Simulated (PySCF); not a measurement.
# RuI6 (-3): ligand-field states, part 2 of 3

PySCF 2.14.0. Atoms count from 0.

## (5) Ligand-field states: state-averaged CASSCF (polar angle and twist at [54.7356, 45]°) in water

Job settings and geometry (Å):

```
{"job": {"kind": "lf", "basis": {"metal": "x2c-TZVPall", "ligand": "x2c-SVPall"}, "nevpt": true, "solvent": "water", "reuse": true}, "charge": -3, "metal": "Ru", "open_shell": "d5"}
Ru     0.000000     0.000000     0.000000
I      2.066904    -0.856140     1.581940
I     -0.292013     2.218061     1.581940
I     -1.774890    -1.361921     1.581940
I      2.066904     0.856140    -1.581940
I     -1.774890     1.361921    -1.581940
I     -0.292013    -2.218061    -1.581940
```

Method: state-averaged CASSCF of the metal d shell, SC-NEVPT2 on the averaged canonical orbitals, state-interaction spin-orbit coupling.

Output:

```text
basis functions 279, electrons 365, active (5e, 5o)
start from the orbitals of the previous structure
stage 1: DIIS on the effective Fock matrix, level shift 0.30
cycle   1  E = -47195.8143082868  dE = -4.720e+04  max|g| = 8.367e+00
cycle   2  E = -47200.4250199112  dE = -4.611e+00  max|g| = 5.103e-01
cycle   3  E = -47200.8655179953  dE = -4.405e-01  max|g| = 1.937e-01
cycle   4  E = -47200.1293751925  dE =  7.361e-01  max|g| = 4.649e-01
cycle   5  E = -47199.9943798185  dE =  1.350e-01  max|g| = 5.173e-01
cycle   6  E = -47199.7194198326  dE =  2.750e-01  max|g| = 6.592e-01
cycle   7  E = -47199.4686297300  dE =  2.508e-01  max|g| = 6.849e-01
cycle   8  E = -47199.3763985550  dE =  9.223e-02  max|g| = 7.745e-01
cycle   9  E = -47199.1975364038  dE =  1.789e-01  max|g| = 8.501e-01
cycle  10  E = -47199.0003103177  dE =  1.972e-01  max|g| = 8.995e-01
cycle  11  E = -47199.1404820414  dE = -1.402e-01  max|g| = 7.700e-01
cycle  12  E = -47199.2646161994  dE = -1.241e-01  max|g| = 8.805e-01
cycle  13  E = -47199.7316862272  dE = -4.671e-01  max|g| = 6.854e-01
cycle  14  E = -47200.1184691561  dE = -3.868e-01  max|g| = 3.986e-01
cycle  15  E = -47200.4151587004  dE = -2.967e-01  max|g| = 3.722e-01
stage 2: quasi-Newton rotations from the point of smallest gradient
cycle  17  E = -47200.9561722904  dE = -9.065e-02  max|g| = 1.325e-01
cycle  18  E = -47200.9623224809  dE = -6.150e-03  max|g| = 9.899e-02
cycle  19  E = -47200.9879697129  dE = -2.565e-02  max|g| = 9.112e-03
cycle  20  E = -47200.9883722428  dE = -4.025e-04  max|g| = 2.194e-03
cycle  21  E = -47200.9884077625  dE = -3.552e-05  max|g| = 9.542e-04
cycle  22  E = -47200.9884113425  dE = -3.580e-06  max|g| = 2.018e-04
cycle  23  E = -47200.9884114825  dE = -1.401e-07  max|g| = 5.090e-05
cycle  24  E = -47200.9884115007  dE = -1.822e-08  max|g| = 1.300e-05
cycle  25  E = -47200.9884115018  dE = -1.084e-09  max|g| = 5.404e-06
converged average energy = -47200.9884115018

 mult deg   label        CASSCF/cm-1   NEVPT2/cm-1
   2   2   2E                  0.1           0.1
   2   1   2A1               300.6        1973.0
   4   2   4E               1541.8       15713.3
   4   1   4A2              1695.9       16385.2
   4   1   4F               5993.6       19406.7
   4   1   4F               5995.6       19409.1
   4   1   4A1              5923.4       19763.0
   2   2   2E               9522.1       23030.4
   6   1   6A1             -2400.0       23357.2
   2   1   2A2              9699.2       23606.5
   2   1   2A2             11417.1       25233.8
   2   1   2A1             12522.0       25956.5
   2   2   2E              12828.6       26436.8
   2   2   2E              14688.8       28298.4
   2   1   2A1             18166.1       29738.5
   2   2   2E              18447.2       30145.1
   2   2   2E              17703.3       30556.8
   2   1   2A2             17835.5       30690.2
   4   1   4A1             13969.1       36847.3
   4   2   4E              14787.8       37220.6
   2   1   2A1             20882.0       37787.8
   2   1   2A1             23201.7       40224.6
   4   2   4E              19163.4       41603.6
   4   1   4A1             19478.4       41923.1
   4   2   4E              19869.9       41939.7
   2   2   2E              23605.3       42071.2
   4   1   4A2             23717.6       42827.5
   2   1   2A1             25393.0       46928.2
   2   2   2E              25404.1       46948.8
   2   2   2E              28068.1       47752.9
   4   1   4A2             27854.1       49253.3
   2   1   2A2             29391.8       49870.7
   2   2   2E              29337.0       49888.6
   2   2   2E              29860.3       50093.2
   2   1   2A2             30141.3       50108.4
   4   2   4E              28776.2       50112.6
   2   1   2A1             30175.5       50308.2
   2   2   2E              30727.0       50579.2
   2   1   2A1             32663.0       50758.6
   2   1   2A2             30810.8       50767.2
   2   2   2E              35069.2       52767.6
   2   2   2E              41761.5       55290.4
   2   1   2A2             37410.9       56896.2
   2   2   2E              38264.4       57867.3
   2   2   2E              38935.4       58419.2
   2   1   2A1             39510.9       59082.5
   4   1   4A2             38100.2       62789.5
   4   2   4E              38105.3       63114.4
   4   1   4A1             42150.8       65911.4
   2   1   2A2             49461.1       66503.6
   4   1   4F              42657.6       66589.3
   4   1   4F              42660.1       66593.4
   2   2   2E              48850.2       66760.0
   2   2   2E              44395.2       66874.0
   2   1   2A2             44524.4       67549.0
   2   1   2A1             48785.0       67632.0
   2   1   2D              49488.1       68583.8
   2   1   2D              49490.6       68591.7
   2   1   2A2             47426.9       71746.9
   2   1   2A1             52075.5       72255.2

spin-orbit levels / cm-1
      0.00  x2  2E 0.92 2A1 0.08
   1382.54  x2  2E 1.00
   3007.24  x2  2A1 0.92 2E 0.08
  16145.99  x2  4E 0.94
  16242.71  x2  4E 0.88 4A2 0.09
  16427.55  x2  4E 0.86 4A2 0.12
  16673.80  x2  4E 0.93 4A2 0.05
  17148.40  x2  4A2 0.88 4E 0.09
  17305.92  x2  4A2 0.79 4E 0.19
  20065.10  x2  4F 0.49 4F 0.48
  20186.78  x2  4F 0.46 4F 0.45 4A1 0.05
  20249.24  x2  4F 0.40 4F 0.39 4A1 0.18
  20389.95  x2  4F 0.47 4F 0.46 4A1 0.03
  20650.85  x2  4A1 0.92
  20675.18  x2  4A1 0.74 4F 0.12 4F 0.12
  23516.46  x2  2E 0.97
  23801.27  x2  2E 0.65 2A2 0.31
  24245.60  x2  6A1 0.99
  24246.66  x2  6A1 0.99
  24248.94  x2  6A1 0.99
  24625.28  x2  2A2 0.65 2E 0.33
  26070.54  x2  2A2 0.91 2E 0.04 2A1 0.04
  26816.72  x2  2A1 0.78 2E 0.14 2A2 0.06
  27321.38  x2  2E 0.80 2A1 0.16
  27467.84  x2  2E 0.97
  29217.73  x2  2E 0.98
  29222.83  x2  2E 0.98
  30276.60  x2  2A1 0.73 2E 0.12 2E 0.08
  30513.60  x2  2E 0.89 2E 0.10
  31376.76  x2  2E 0.64 2E 0.30 2A2 0.04
```

Wall time 5.4 min (1 thread of Arm Neoverse N1, shared host); peak memory 0.73 GiB.

Warnings kept with the result: strongly covalent, metal-shell active space is small for this complex.

In short:

| quantity | value |
| --- | --- |
| spin-orbit constant ζ | 631 cm⁻¹ |

Powder susceptibility:

| T (K) | χT (cm³ K/mol) | μ(eff) |
| --- | --- | --- |
| 2 | 0.522 | 2.04 |
| 20 | 0.532 | 2.06 |
| 100 | 0.575 | 2.14 |
| 300 | 0.682 | 2.34 |

## (6) Ligand-field states: state-averaged CASSCF (polar angle and twist at [52, 30]°) in water

Job settings and geometry (Å):

```
{"job": {"kind": "lf", "basis": {"metal": "x2c-TZVPall", "ligand": "x2c-SVPall"}, "nevpt": true, "solvent": "water", "reuse": true}, "charge": -3, "metal": "Ru", "open_shell": "d5"}
Ru     0.000000     0.000000     0.000000
I      2.085578    -0.558829     1.686912
I     -0.558829     2.085578     1.686912
I     -1.526749    -1.526749     1.686912
I      2.085578     0.558829    -1.686912
I     -1.526749     1.526749    -1.686912
I     -0.558829    -2.085578    -1.686912
```

Method: state-averaged CASSCF of the metal d shell, SC-NEVPT2 on the averaged canonical orbitals, state-interaction spin-orbit coupling.

Output:

```text
basis functions 279, electrons 365, active (5e, 5o)
start from the orbitals of the previous structure
stage 1: DIIS on the effective Fock matrix, level shift 0.30
cycle   1  E = -47196.8633159914  dE = -4.720e+04  max|g| = 4.788e+00
cycle   2  E = -47200.4886625292  dE = -3.625e+00  max|g| = 4.793e-01
cycle   3  E = -47200.8609007633  dE = -3.722e-01  max|g| = 1.469e-01
cycle   4  E = -47200.0765620805  dE =  7.843e-01  max|g| = 4.781e-01
cycle   5  E = -47199.8674241948  dE =  2.091e-01  max|g| = 5.224e-01
cycle   6  E = -47199.4174252979  dE =  4.500e-01  max|g| = 6.638e-01
cycle   7  E = -47198.9272970157  dE =  4.901e-01  max|g| = 8.050e-01
cycle   8  E = -47198.6842914436  dE =  2.430e-01  max|g| = 8.789e-01
cycle   9  E = -47198.5409943917  dE =  1.433e-01  max|g| = 9.703e-01
cycle  10  E = -47198.3646873835  dE =  1.763e-01  max|g| = 1.057e+00
cycle  11  E = -47198.2422858455  dE =  1.224e-01  max|g| = 1.098e+00
cycle  12  E = -47198.1519403871  dE =  9.035e-02  max|g| = 1.093e+00
cycle  13  E = -47198.3239513820  dE = -1.720e-01  max|g| = 9.396e-01
cycle  14  E = -47199.1492580776  dE = -8.253e-01  max|g| = 7.450e-01
cycle  15  E = -47200.1871954354  dE = -1.038e+00  max|g| = 5.273e-01
stage 2: quasi-Newton rotations from the point of smallest gradient
cycle  17  E = -47200.9018069388  dE = -4.091e-02  max|g| = 2.014e-01
cycle  18  E = -47200.9564910845  dE = -5.468e-02  max|g| = 8.006e-02
cycle  19  E = -47200.9687712365  dE = -1.228e-02  max|g| = 1.089e-02
cycle  20  E = -47200.9693503757  dE = -5.791e-04  max|g| = 2.027e-03
cycle  21  E = -47200.9693919483  dE = -4.157e-05  max|g| = 1.111e-03
cycle  22  E = -47200.9693964420  dE = -4.494e-06  max|g| = 2.568e-04
cycle  23  E = -47200.9693967480  dE = -3.060e-07  max|g| = 8.272e-05
cycle  24  E = -47200.9693967850  dE = -3.695e-08  max|g| = 2.484e-05
cycle  25  E = -47200.9693967886  dE = -3.660e-09  max|g| = 7.029e-06
converged average energy = -47200.9693967886

 mult deg   label        CASSCF/cm-1   NEVPT2/cm-1
   2   2   2E                  1.0           1.0
   2   1   2A1              2250.6        7557.8
   4   2   4E               1140.3       14331.3
   4   1   4A2              2135.2       17300.6
   4   1   4F               5770.5       18916.5
   4   1   4F               5772.5       18918.9
   4   1   4A1              5239.8       19656.0
   6   1   6A1             -3618.4       21347.5
   2   2   2E               9365.5       21989.5
   2   1   2A1             11179.7       23601.2
   2   2   2E              11866.7       23610.4
   2   1   2A2              9994.1       23682.8
   2   1   2A2             11295.0       24463.3
   2   2   2E              15399.2       27533.2
   2   1   2A1             16726.7       28806.7
   2   2   2E              15061.8       29407.5
   2   2   2E              18488.8       29921.9
   2   1   2A2             17433.9       30024.6
   4   1   4A1             12846.9       34788.4
   4   2   4E              13486.5       34953.6
   2   1   2A1             20216.1       35446.7
   4   2   4E              16685.9       38368.4
   4   2   4E              18233.1       38851.4
   2   1   2A1             22052.8       39264.4
   4   1   4A1             18569.2       39928.7
   4   1   4A2             21624.0       40841.8
   2   2   2E              23610.3       42773.7
   2   1   2A1             23905.0       44002.2
   2   2   2E              23960.2       44154.5
   2   2   2E              25735.4       44226.0
   4   1   4A2             24323.4       44235.9
   2   1   2A2             26574.4       45931.9
   2   1   2A2             27771.7       46166.5
   2   2   2E              27411.6       46181.5
   2   1   2A1             30689.8       47766.4
   2   1   2A1             29237.3       47851.5
   2   2   2E              28442.4       47968.2
   2   2   2E              29472.8       48328.2
   4   2   4E              27822.9       48550.4
   2   2   2E              32001.7       49235.6
   2   1   2A2             30087.0       49593.5
   2   1   2A2             32919.9       51712.1
   2   2   2E              36168.6       53740.1
   2   2   2E              39690.1       54360.0
   2   2   2E              37260.0       56516.9
   2   1   2A1             38689.6       57741.1
   4   1   4A2             35422.6       58206.1
   4   2   4E              34612.8       58544.8
   4   1   4A1             37923.9       60304.8
   2   2   2E              41906.4       61281.4
   2   1   2A1             43907.9       61878.4
   4   1   4F              39733.2       62894.7
   4   1   4F              39736.3       62898.7
   2   2   2E              45119.9       63054.9
   2   1   2A2             48545.4       63872.0
   2   1   2A2             42037.1       64260.5
   2   1   2A1             46221.8       66433.6
   2   1   2D              47188.7       66616.1
   2   1   2D              47190.7       66619.6
   2   1   2A1             50105.1       67232.4

spin-orbit levels / cm-1
      0.00  x2  2E 0.99
   1195.68  x2  2E 1.00
   8202.71  x2  2A1 0.98
  14684.15  x2  4E 0.96
  14797.46  x2  4E 0.97
  14943.94  x2  4E 0.98
  15094.31  x2  4E 0.98
  17831.38  x2  4A2 0.94
  17902.79  x2  4A2 0.95
  19318.32  x2  4F 0.49 4F 0.49
  19484.83  x2  4F 0.49 4F 0.48
  19651.57  x2  4F 0.48 4F 0.47
  19850.65  x2  4F 0.48 4F 0.47
  20276.42  x2  4A1 0.95
  20326.99  x2  4A1 0.96
  22077.23  x2  6A1 0.98
  22082.21  x2  6A1 0.98
  22095.03  x2  6A1 0.98
  22302.34  x2  2E 0.97
  22751.43  x2  2E 0.90 2A2 0.04
  24057.17  x2  2A2 0.47 2A1 0.40 2E 0.07
  24173.31  x2  2E 0.66 2A1 0.25 2A2 0.04
  24331.99  x2  2E 0.96
  24763.31  x2  2A2 0.45 2A1 0.32 2E 0.15
  25259.03  x2  2A2 0.87 2E 0.09
  27923.53  x2  2E 0.90 2A1 0.07
  28464.64  x2  2E 0.97
  29528.34  x2  2A1 0.87 2E 0.07
  30009.24  x2  2E 0.97
  30090.20  x2  2E 0.50 2E 0.48
```

Wall time 5.4 min (1 thread of Arm Neoverse N1, shared host); peak memory 0.72 GiB.

Warnings kept with the result: strongly covalent, metal-shell active space is small for this complex.

From this job:

| quantity | value |
| --- | --- |
| spin-orbit constant ζ | 620 cm⁻¹ |

Powder susceptibility:

| T (K) | χT (cm³ K/mol) | μ(eff) |
| --- | --- | --- |
| 2 | 0.639 | 2.26 |
| 20 | 0.646 | 2.27 |
| 100 | 0.678 | 2.33 |
| 300 | 0.755 | 2.46 |

## (7) Ligand-field states: state-averaged CASSCF (polar angle and twist at [50, 15]°) in water

Job settings and geometry (Å):

```
{"job": {"kind": "lf", "basis": {"metal": "x2c-TZVPall", "ligand": "x2c-SVPall"}, "nevpt": true, "solvent": "water", "reuse": true}, "charge": -3, "metal": "Ru", "open_shell": "d5"}
Ru     0.000000     0.000000     0.000000
I      2.081005    -0.273969     1.761238
I     -0.803238     1.939188     1.761238
I     -1.277767    -1.665218     1.761238
I      2.081005     0.273969    -1.761238
I     -1.277767     1.665218    -1.761238
I     -0.803238    -1.939188    -1.761238
```

Method: state-averaged CASSCF of the metal d shell, SC-NEVPT2 on the averaged canonical orbitals, state-interaction spin-orbit coupling.

Output:

```text
basis functions 279, electrons 365, active (5e, 5o)
start from the orbitals of the previous structure
stage 1: DIIS on the effective Fock matrix, level shift 0.30
cycle   1  E = -47197.2517449166  dE = -4.720e+04  max|g| = 3.477e+00
cycle   2  E = -47200.5567693780  dE = -3.305e+00  max|g| = 4.754e-01
cycle   3  E = -47200.8742402197  dE = -3.175e-01  max|g| = 1.807e-01
cycle   4  E = -47200.9079962066  dE = -3.376e-02  max|g| = 1.234e-01
cycle   5  E = -47200.9341436791  dE = -2.615e-02  max|g| = 6.735e-02
cycle   6  E = -47200.9489452466  dE = -1.480e-02  max|g| = 2.913e-02
cycle   7  E = -47200.9491968596  dE = -2.516e-04  max|g| = 2.990e-02
cycle   8  E = -47200.9515821853  dE = -2.385e-03  max|g| = 1.392e-02
cycle   9  E = -47200.9517940826  dE = -2.119e-04  max|g| = 7.028e-03
cycle  10  E = -47200.9515795584  dE =  2.145e-04  max|g| = 8.653e-03
cycle  11  E = -47200.9516420449  dE = -6.249e-05  max|g| = 9.246e-03
cycle  12  E = -47200.9517657267  dE = -1.237e-04  max|g| = 7.352e-03
cycle  13  E = -47200.9512752520  dE =  4.905e-04  max|g| = 1.318e-02
cycle  14  E = -47200.9499615957  dE =  1.314e-03  max|g| = 2.334e-02
cycle  15  E = -47200.9437727557  dE =  6.189e-03  max|g| = 5.321e-02
stage 2: quasi-Newton rotations from the point of smallest gradient
cycle  17  E = -47200.9519592116  dE = -1.651e-04  max|g| = 1.191e-02
cycle  18  E = -47200.9522348888  dE = -2.757e-04  max|g| = 3.380e-03
cycle  19  E = -47200.9522519795  dE = -1.709e-05  max|g| = 6.658e-04
cycle  20  E = -47200.9522536375  dE = -1.658e-06  max|g| = 1.859e-04
cycle  21  E = -47200.9522538383  dE = -2.008e-07  max|g| = 6.454e-05
cycle  22  E = -47200.9522538535  dE = -1.527e-08  max|g| = 2.348e-05
cycle  23  E = -47200.9522538562  dE = -2.627e-09  max|g| = 6.691e-06
converged average energy = -47200.9522538562

 mult deg   label        CASSCF/cm-1   NEVPT2/cm-1
   2   2   2E                  0.6           0.6
   4   2   4E                140.9       11740.0
   2   1   2A1              5614.2       13935.0
   4   1   4A2              2578.0       17890.5
   4   2   4E               5347.0       18309.6
   6   1   6A1             -5504.3       18524.6
   4   1   4A1              3990.1       18683.9
   2   2   2E               9667.1       19347.5
   2   2   2E               8843.6       20119.9
   2   1   2A1              9277.5       20318.9
   2   1   2A2              9204.2       21016.0
   2   2   2E              11912.6       22408.7
   2   1   2A2             11714.0       24496.6
   2   1   2A1             14190.6       26117.0
   2   2   2E              18149.9       29295.7
   2   1   2A2             17463.2       30373.7
   2   2   2E              16075.6       30709.5
   4   2   4E              11405.1       31673.1
   4   1   4A1             11127.4       32067.7
   2   1   2A1             19145.7       32554.3
   4   2   4E              13340.0       34342.7
   4   2   4E              15865.8       34427.7
   4   1   4A2             16934.6       36576.7
   4   1   4A1             17171.6       37216.9
   2   1   2A1             20329.2       38668.6
   2   1   2A1             21473.0       39182.9
   2   2   2E              21067.9       39265.2
   4   1   4A2             21792.9       39465.6
   2   1   2A2             21725.1       40193.4
   2   2   2E              22149.4       41007.8
   2   1   2A2             25172.9       41266.9
   2   2   2E              24456.7       41543.1
   2   2   2E              24797.5       41591.8
   2   1   2A1             24803.7       41629.9
   2   2   2E              27158.8       45007.0
   2   2   2E              26639.0       45049.9
   2   1   2A2             27184.2       45253.7
   2   2   2E              27946.7       45495.9
   2   1   2A1             29698.8       45869.4
   4   2   4E              26655.5       46750.5
   2   1   2A2             29011.3       47790.5
   2   2   2E              33339.3       48453.9
   2   2   2E              37718.4       51740.6
   4   2   4E              30297.0       53043.2
   4   1   4A2             32155.6       53053.3
   4   1   4A1             32882.0       53834.3
   2   1   2A1             37069.4       54903.8
   2   2   2E              36324.5       55300.4
   2   2   2E              39364.6       57718.6
   2   2   2E              40882.0       57989.7
   2   1   2A1             40320.2       58230.9
   2   1   2A1             39196.8       58625.8
   4   2   4E              36214.7       58637.6
   2   1   2A2             38687.1       59666.8
   2   1   2A1             44350.7       59898.7
   2   1   2A2             47681.7       61676.9
   2   1   2A2             40822.7       62404.4
   2   2   2E              45720.3       63008.1
   2   2   2E              48403.4       63556.8
   2   2   2E              43328.8       63703.4

spin-orbit levels / cm-1
      0.00  x2  2E 0.99
   1162.13  x2  2E 1.00
  12202.44  x2  4E 0.97
  12246.70  x2  4E 0.98
  12288.18  x2  4E 0.97
  12347.44  x2  4E 0.99
  14502.23  x2  2A1 0.95
  18317.03  x2  4A2 0.81 6A1 0.06 4A1 0.06
  18381.39  x2  4A2 0.81 6A1 0.13
  18495.30  x2  4E 0.98
  18735.62  x2  4E 0.90 6A1 0.05
  18985.96  x2  4E 0.82 6A1 0.12
  19207.84  x2  4A1 0.60 6A1 0.27 2E 0.13
  19245.07  x2  4A1 0.86 6A1 0.09
  19281.70  x2  6A1 0.96
  19309.79  x2  6A1 0.50 4E 0.32 4A2 0.09
  19325.23  x2  6A1 0.60 2E 0.14 4A1 0.13
  19454.36  x2  4E 0.68 6A1 0.17 4A2 0.06
  19961.24  x2  2E 0.69 4A1 0.21 4A2 0.07
  20203.32  x2  2E 0.92
  20448.74  x2  2E 0.94 2E 0.04
  20798.28  x2  2E 0.62 2A1 0.22 2A2 0.05
  20940.90  x2  2A1 0.60 2E 0.26 2A2 0.09
  21795.60  x2  2A2 0.84 2A1 0.12
  22878.68  x2  2E 0.90 2E 0.07
  23627.44  x2  2E 0.94 2E 0.03
  25158.47  x2  2A2 0.97
  26776.72  x2  2A1 0.97
  29509.18  x2  2E 0.98
  30229.56  x2  2E 0.95
```

Wall time 5.1 min (1 thread of Arm Neoverse N1, shared host); peak memory 0.72 GiB.

Warnings kept with the result: strongly covalent, metal-shell active space is small for this complex.

Key values:

| quantity | value |
| --- | --- |
| spin-orbit constant ζ | 609 cm⁻¹ |

Powder susceptibility:

| T (K) | χT (cm³ K/mol) | μ(eff) |
| --- | --- | --- |
| 2 | 0.702 | 2.37 |
| 20 | 0.709 | 2.38 |
| 100 | 0.739 | 2.43 |
| 300 | 0.810 | 2.54 |

(Continued in part 3 of 3.)
